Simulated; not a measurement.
# PaCuO2 (NaFeO2 type): how the settings move a single-point run

Aim: see which settings change the result for PaCuO2 (NaFeO2 type), by how much, and at what cost.

Program: an electronic-structure code. Level of theory: reference: DFT PBE, scalar-relativistic, plane waves, PAW. These are calculated values, not measurements.

2 further runs of the same task are left out: 2 that didn't finish.

## 1. Starting point

The structure is trigonal, space group R-3m (No. 166). Conventional cell: a = 3.722 Å, b = 3.722 Å, c = 16.464 Å, α = 90.00°, β = 90.00°, γ = 120.00°. Around Cu (site symmetry -3m) lie 8 O at 2.99 to 3.41 Å. Pa (site symmetry -3m) has 6 O at 2.25 Å as nearest neighbours. O (site symmetry 3m) is surrounded by 3 Pa at 2.25 Å and 3 Cu at 2.99 Å.

Coordinates:

```cif
data_structure
_symmetry_space_group_name_H-M 'P 1'
_symmetry_Int_Tables_number 1
_cell_length_a 5.8939
_cell_length_b 5.8939
_cell_length_c 5.8939
_cell_angle_alpha 36.815
_cell_angle_beta 36.815
_cell_angle_gamma 36.815
_cell_volume 65.85
loop_
_atom_site_label
_atom_site_type_symbol
_atom_site_fract_x
_atom_site_fract_y
_atom_site_fract_z
_atom_site_occupancy
Cu1 Cu 0.50000 0.50000 0.50000 1
Pa1 Pa 0.00000 0.00000 0.00000 1
O1 O 0.29298 0.29298 0.29298 1
O2 O 0.70702 0.70702 0.70702 1
```

## 2. The reference run

The input, input.yaml:

```yaml
crystal:
  lattice:
    - [1.8611538975, 1.0745377036, 5.4881420393]
    - [-1.8611538975, 1.0745377036, 5.4881420393]
    - [0.0, -2.1490754077, 5.4881420392]
  atoms:
    - { symbol: Cu, position: [0.5, 0.5, 0.5] }
    - { symbol: Pa, position: [0.0, 0.0, 0.0], spin: 0.05 }
    - { symbol: O, position: [0.2929775757, 0.2929775757, 0.2929775757] }
    - { symbol: O, position: [0.7070224243, 0.7070224243, 0.7070224243] }
basis:
  ecutwfc: 420
  ecutrho_ratio: 4
kpoints:
  mp_grid: { grid: [10, 10, 10] }
  band_path:
    path:
      - [[0.0, 0.0, 0.0], [0.5, 0.5, 0.5], [0.80777683, 0.19222317, 0.5]]
      - [[0.5, -0.19222317, 0.19222317], [0.5, 0.0, 0.0], [0.0, 0.0, 0.0], [0.34611158, -0.34611158, 0.0]]
      - [[0.65388842, 0.0, 0.34611158], [0.5, 0.0, 0.5], [0.0, 0.0, 0.0]]
    npoints: 14
hamiltonian:
  xc: pbe
scf:
  occupations: { method: gaussian, width: 0.05 }
  lower_state_search: "off"
  n_extra_bands: 22
output:
  forces: true
  stress: true
  eigenvalues: true
  populations: true
  hubbard: { sites: [{ species: Pa, l: f }] }
  dos: { projected: true, de: 0.02, nscf_kmesh: { grid: [15, 15, 15] } }
  bader: true
  write_density: true
  write_potential: true
  elf: true
  volumetric_format: npy
magnetization:
  spin_polarized: true
checkpoint:
  read: start.run
  write: ck
  compress: false
  write_wavefunctions: false
  write_every: 100000
```

The run is started by

```sh
$ dft run input.yaml --threads 2 --pin off --max-ram 3072MiB --backend cpu --events-out ev --progress --plain --runs-dir out
```

The main lines of its log:

```text
[...]
Basis set: ecut = 420 eV, 1303 PW (Γ), FFT grids on a1−a3, a2−a3, a3, exchange–correlation on 50×50×80 points (8 copies of the dense FFT grid, shifted against one another)
[...]
Magnetic group: BNS 166.97 (UNI 1327), of the structure as read, at distance tolerance 4.0e-5 Å
k-points: 116 of 1000
[...]
SCF iter   1: F=—  HF=-21410.728216 eV  |F-HF|=—  |Δ(HF+E_count)|=         —  Δρ=1.58e-6 (↑1.58e-6 ↓1.58e-6)  dr2=6.33e-9  dr2_m=1.57e-16  M=0.000 μB ∫|m|=0.000 μB  β_m=0.30  ethr=1.02e-7  ⟨swp⟩=3.0  Hψ=71824  notcnv=0
[...]
preconditioner: auto → Resta (q_TF=auto, 2.551 Å⁻¹)  ε∞=4.1  [insulator: Δε(μ)=0.182 eV  Ē_g=15.263 eV  σ=0.050 eV  W_gap=0.99  n_scr=22 (ndim 8)  ℏωp=26.7 eV  f_vac=0.000  D(μ)=0.01/eV (n_scr^D=0)  ε∞_Penn≈4.1]
[...]
SCF iter   2: F=-21410.728216 eV  HF=-21410.728216 eV  |F-HF|=6.84e-9  |Δ(HF+E_count)|=   4.96e-8  Δρ=1.60e-6 (↑1.60e-6 ↓1.60e-6)  dr2=7.49e-9  dr2_m=9.56e-18  M=0.000 μB ∫|m|=0.000 μB  ethr=1.44e-11  ⟨swp⟩=10.8  Hψ=56088  notcnv=0
[...]
SCF converged after 2 iterations
Magnetization: 0.0000 μB (22.0000 up, 22.0000 down)
[...]
Free energy (F): -21410.728216 eV
[...]
E sigma→0 (E₀):  -21410.728212 eV
[...]
Fermi energy:    11.852576 eV
[...]
  P = ⅓ Tr σ = -0.0195 GPa (-0.195 kbar)
[...]
```

Wall time 67 s (2 threads of Arm Neoverse V2, shared host); peak memory 1.2 GiB.

## 3. Changing settings: occupations.method tetrahedron_uncorrected, scf.algorithm density_mixing, width left out, lower_state_search left out

The input, input.yaml:

```yaml
crystal:
  lattice:
    - [1.861153897536, 1.074537703577, 5.4881420393]
    - [-1.861153897536, 1.074537703577, 5.4881420393]
    - [0.0, -2.14907540766, 5.488142039201]
  atoms:
    - { symbol: Cu, position: [0.5, 0.5, 0.5] }
    - { symbol: Pa, position: [0.0, 0.0, 0.0], spin: 2.0 }
    - { symbol: O, position: [0.2929775757, 0.2929775757, 0.2929775757] }
    - { symbol: O, position: [0.7070224243, 0.7070224243, 0.7070224243] }
basis:
  ecutwfc: 420
  ecutrho_ratio: 4
kpoints:
  mp_grid: { grid: [10, 10, 10] }
hamiltonian:
  xc: pbe
scf:
  occupations: { method: tetrahedron_uncorrected }
  algorithm: density_mixing
output:
  forces: true
  stress: true
  write_density: true
  write_potential: true
  elf: true
  volumetric_format: npy
magnetization:
  spin_polarized: true
```

The run is started by

```sh
$ dft run input.yaml --threads 2 --pin off --max-ram 3072MiB --backend cpu --events-out ev --progress --plain --runs-dir out
```

Standard output, shortened:

```text
Warning: RAYON_NUM_THREADS=2 ignored (pool sized by the plan → 2); use --threads N
[...]
band count auto-derived: 32, from the close of a first SCF at 28 (N_el = 44.0; filled up to band 22; 28 by the electrons, moments and atoms)
[...]
Pseudopotentials: kind: paw
Pseudopotential: Cu, paw, valence charge 19, recommended cutoff 420 eV (normal), Cu.paw
Pseudopotential: Pa, paw, valence charge 13, recommended cutoff 420 eV (normal), Pa.paw
Pseudopotential: O, paw, valence charge 6, recommended cutoff 420 eV (normal), O.paw
Functional definition: PBE
[...]
Crystal: 4 atoms, lattice volume = 65.854 Å³
Basis set: ecut = 420 eV, 1303 PW (Γ), FFT grids on a1−a2, a2, −a2+a3, exchange–correlation on 50×80×50 points (8 copies of the dense FFT grid, shifted against one another)
Bands: 28, of which v1, the nominal top of the filled ones, is band 22 counted from 1 (21 counted from 0)
Symmetry: 12 space group operations
Space group: R-3m (ITA 166), of the structure as read, at distance tolerance 4.0e-5 Å
Magnetic group: BNS 166.97 (UNI 1327), of the structure as read, at distance tolerance 4.0e-5 Å
k-points: 116 of 1000
[...]
Starting moments: Σ|m| = 2 μB on 1 of 4 sites
[...]
SCF iter   1: F=—  HF=-21410.442228 eV  |F-HF|=—  |Δ(HF+E_count)|=         —  Δρ=3.94e-2 (↑3.94e-2 ↓3.83e-2)  dr2=1.42e0  dr2_m=5.49e-1  M=0.000 μB ∫|m|=0.453 μB  β_m=0.30  ethr=3.10e-3  ⟨swp⟩=5.1  Hψ=22486  notcnv=0
[...]
spin=Collinear: Resta preconditioning applied to the charge; magnetization (m = ρ↑ − ρ↓) channel mixes plain (no charge-response kernel on spin).
[...]
WARN, of that result alone: the starting moments were not kept: the SCF closed with an absolute magnetisation of 4.3e-5 μB, where they sum to 2 μB in size (1 site). That is at most 0.1 of that sum. Measured as dr2_m measures the in/out step, that magnetisation stands 4.7e-10 eV from none, [...]
Starting moments: Σ|m| = 2 μB on 1 of 4 sites; this step starts from the density that it was given
[...]
spin=Collinear: Resta preconditioning applied to the charge; magnetization (m = ρ↑ − ρ↓) channel mixes plain (no charge-response kernel on spin).
[...]
SCF iter   5: F=-21410.728215 eV  HF=-21410.728215 eV  |F-HF|=4.51e-10  |Δ(HF+E_count)|=  4.37e-11  Δρ=7.70e-7 (↑4.15e-7 ↓7.70e-7)  dr2=7.15e-10  dr2_m=3.80e-11  M=0.000 μB ∫|m|=0.000 μB  ethr=3.60e-12  ⟨swp⟩=4.9  Hψ=36480  notcnv=0
WARN: the starting moments were not kept: the SCF closed with an absolute magnetisation of 7.7e-6 μB, where they sum to 2 μB in size (1 site). That is at most 0.1 of that sum. Measured as dr2_m measures the in/out step, that magnetisation stands 1.3e-11 eV from none, at or under the [...]
SCF converged after 21 iterations (16 of them on 28 bands)
Magnetization: 0.0000 μB (22.0000 up, 22.0000 down)
Absolute magnetization: 0.0000 μB (∫|ρ↑−ρ↓|, with the PAW one-centre terms)
Spin contamination: 0.0000 ħ² per cell (⟨S²⟩ above its minimum at these occupations)
Per-site moments (μB) at R_I (Å): [(-2.7272155589686956e-7, 1.2336035520045705), (1.7476882941826335e-6, 0.9278956368461518), (-1.3830019328216823e-6, 0.9278956368461518), (-1.383001932743429e-6, 0.9278956368461518)]
Free energy (F): -21410.728215 eV
[...]
E sigma→0 (E₀):  -21410.728215 eV
Fermi energy:    11.762411 eV
[...]
--- Forces (eV/Å), atoms counted from 1 ---
  atom   1  Cu     0.00000000     0.00000000     0.00000000
  atom   2  Pa     0.00000000     0.00000000    -0.00000000
  atom   3  O      0.00000000     0.00000000    -0.00905776
  atom   4  O      0.00000000    -0.00000000     0.00905776
[...]
--- Stress (GPa, compression-positive) ---
        0.007731       0.000000      -0.000000
        0.000000       0.007731       0.000000
       -0.000000       0.000000      -0.073584
  P = ⅓ Tr σ = -0.0194 GPa (-0.194 kbar)
--- Band table (eV; the first three rows and the last of 232) ---
[...]
```

Run time: 33 s. Hardware: 2 threads of Arm Neoverse V2, shared host; peak memory 0.61 GiB.

Changing the smearing, solver and search for lower states leaves the energy as it was (0.0 meV/atom).

## 4. Changing settings: accuracy low, lower_state_search left out

The input, input.yaml:

```yaml
crystal:
  lattice:
    - [1.861153897536, 1.074537703577, 5.4881420393]
    - [-1.861153897536, 1.074537703577, 5.4881420393]
    - [0.0, -2.14907540766, 5.488142039201]
  atoms:
    - { symbol: Cu, position: [0.5, 0.5, 0.5] }
    - { symbol: Pa, position: [0.0, 0.0, 0.0], spin: 2.0 }
    - { symbol: O, position: [0.2929775757, 0.2929775757, 0.2929775757] }
    - { symbol: O, position: [0.7070224243, 0.7070224243, 0.7070224243] }
basis:
  ecutwfc: 420
  ecutrho_ratio: 4
kpoints:
  mp_grid: { grid: [10, 10, 10] }
hamiltonian:
  xc: pbe
scf:
  occupations: { method: gaussian, width: 0.05 }
output:
  forces: true
  stress: true
magnetization:
  spin_polarized: true
accuracy: low
```

The run is started by

```sh
$ dft run input.yaml --threads 2 --pin off --max-ram 3072MiB --backend cpu --events-out ev --progress --plain --runs-dir out
```

Standard output, shortened:

```text
Warning: RAYON_NUM_THREADS=2 ignored (pool sized by the plan → 2); use --threads N
[...]
band count auto-derived: 32 (N_el = 44.0; filled up to band 22; 28 by the electrons, moments and atoms)
[...]
[... 5 set-up lines as earlier in the session ...]
[...]
Crystal: 4 atoms, lattice volume = 65.854 Å³
Basis set: ecut = 420 eV, 1303 PW (Γ), FFT grids on a1−a3, a2−a3, a3, exchange–correlation on 50×50×80 points (8 copies of the dense FFT grid, shifted against one another)
Bands: 32, of which v1, the nominal top of the filled ones, is band 22 counted from 1 (21 counted from 0)
[... 2 set-up lines as earlier in the session ...]
[...]
WARN: the starting moments were not kept: the SCF closed with an absolute magnetisation of 8.6e-6 μB, where they sum to 2 μB in size (1 site). That is at most 0.1 of that sum. Measured as dr2_m measures the in/out step, that magnetisation stands 1.3e-11 eV from none, at or under the [...]
SCF converged after 12 iterations
Magnetization: -0.0000 μB (22.0000 up, 22.0000 down)
Absolute magnetization: 0.0000 μB (∫|ρ↑−ρ↓|, with the PAW one-centre terms)
Spin contamination: 0.0000 ħ² per cell (⟨S²⟩ above its minimum at these occupations)
Per-site moments (μB) at R_I (Å): [(1.4172226874241613e-6, 1.2336035520045705), (-1.7846434044526357e-6, 0.9278956368461518), (1.3500133419858117e-6, 0.9278956368461518), (1.3500133419280425e-6, 0.9278956368461518)]
Free energy (F): -21410.728216 eV
[...]
E sigma→0 (E₀):  -21410.728212 eV
Entropy (-TS):   -0.000007 eV (-0.002 meV/atom)
Fermi energy:    11.852549 eV
[...]
--- Forces (eV/Å), atoms counted from 1 ---
  atom   1  Cu     0.00000000     0.00000000     0.00000000
  atom   2  Pa    -0.00000000     0.00000000    -0.00000000
  atom   3  O      0.00000000     0.00000000    -0.00910364
  atom   4  O      0.00000000    -0.00000000     0.00910364
[...]
--- Stress (GPa, compression-positive) ---
        0.007725       0.000000       0.000000
        0.000000       0.007725       0.000000
        0.000000       0.000000      -0.073455
  P = ⅓ Tr σ = -0.0193 GPa (-0.193 kbar)
```

Wall time 18 s (2 threads of Arm Neoverse V2, shared host); peak memory 0.65 GiB.

The changed input (accuracy level and search for lower states) leaves the energy the same to the digits printed.

## 5. A run with other settings

The input, input.yaml:

```yaml
crystal:
  lattice:
    - [1.861153897536, 1.074537703577, 5.4881420393]
    - [-1.861153897536, 1.074537703577, 5.4881420393]
    - [0.0, -2.14907540766, 5.488142039201]
  atoms:
    - { symbol: Cu, position: [0.5, 0.5, 0.5] }
    - { symbol: Pa, position: [0.0, 0.0, 0.0], spin: 2.0 }
    - { symbol: O, position: [0.2929775757, 0.2929775757, 0.2929775757] }
    - { symbol: O, position: [0.7070224243, 0.7070224243, 0.7070224243] }
basis:
  ecutwfc: 420
  ecutrho_ratio: 4
kpoints:
  mp_grid: { grid: [10, 10, 10] }
hamiltonian:
  xc: pbe
  pseudopotentials: { kind: paw, source: jth }
scf:
  occupations: { method: gaussian, width: 0.05 }
output:
  forces: true
  stress: true
magnetization:
  spin_polarized: true
```

The run is started by

```sh
$ dft run input.yaml --threads 2 --pin off --max-ram 3072MiB --backend cpu --events-out ev --progress --plain --runs-dir out
```

Standard output:

```text
Error: no pseudopotential record for Pa at <dir> Nothing was run.
  By this build's list the table `kind: paw`, `source: jth` of `hamiltonian.pseudopotentials` has no Pa in this build's library.
Fix: take Pa from another table that serves this run, or name a record of your own for Pa alone.
  `kind`, and `accuracy` or `source` (`level` with this project's own files alone, `core` of norm-conserving files with no table named), under `hamiltonian.pseudopotentials` apply to every element of the deck. For PBE this build's library has files of Pa, which may not all serve this run, under
    kind: paw      source: dft (the limits of `source: dft`: that key's Limitations)
    kind: nc       accuracy: standard or stringent
  To change Pa alone, name a record of the deck's `kind` under `hamiltonian.pseudopotentials.paw`, as `Pa: <path>` (`python -m dft.pseudopotential add <file.upf> <file.paw>` makes one from a UPF file).
  `python` is the interpreter of the environment that holds the engine's wheel, or a checkout's `.venv/bin/python`.
```

It took 0.02 s on 2 threads of Arm Neoverse V2, shared host; peak memory 0.11 GiB.

## 6. Why it ended so

The program refused the input before any cycle. The line that matters: «no pseudopotential record for Pa at <dir> Nothing was run.»

## 7. Comparison

| run | ending | energy change | pressure (GPa) | gap (eV) | force (eV/Å) | cycles | time |
| --- | --- | --- | --- | --- | --- | --- | --- |
| reference | converged | 0 | 0.0 | 0.18 | 0.01 | - | 67 s |
| 1: occupations.method tetrahedron_uncorrected, scf.algorithm density_mixing, width left out, lower_state_search left out | converged | 0.0 meV/atom (σ→0) | 0.0 | 0.18 | 0.01 | 21 | 33 s |
| 2: accuracy low, lower_state_search left out | converged | 0.0 meV/atom | 0.0 | 0.18 | 0.01 | 12 | 18 s |
| 3: pseudopotentials.kind paw, pseudopotentials.source jth, lower_state_search left out | refused | - | - | - | - | - | 0.02 s |

Times don't compare one to one where runs were asked for different outputs or read a saved state (see the inputs); cycles may leave out searches for a lower state.

Residual by cycle in the longest SCF loop of each run; runs are numbered as in the table. The quantity is the density residual dr2, in eV.

| cycle | reference | run 1 | run 2 |
| --- | --- | --- | --- |
| 1 | 6.3e-9 | 1.42 | 1.54 |
| 2 | 7.5e-9 | 0.306 | 0.354 |
| 4 | - | 0.0825 | 0.0857 |
| 5 | - | 0.0177 | 0.00898 |
| 6 | - | 0.00472 | 0.00781 |
| 8 | - | 0.00203 | 5.3e-4 |
| 9 | - | 2.3e-4 | 3.0e-5 |
| 11 | - | 1.0e-4 | 3.5e-8 |
| 12 | - | 6.4e-5 | 1.7e-8 |
| 13 | - | 2.9e-5 | - |
| 15 | - | 4.5e-7 | - |
| 16 | - | 2.0e-8 | - |

**Reading.** Of the converged runs whose energies compare with the reference's, none moves it noticeably. The gap of the reference lacks spin-orbit coupling, though the cell holds Pa. 1 of the 3 altered inputs did not end normally.
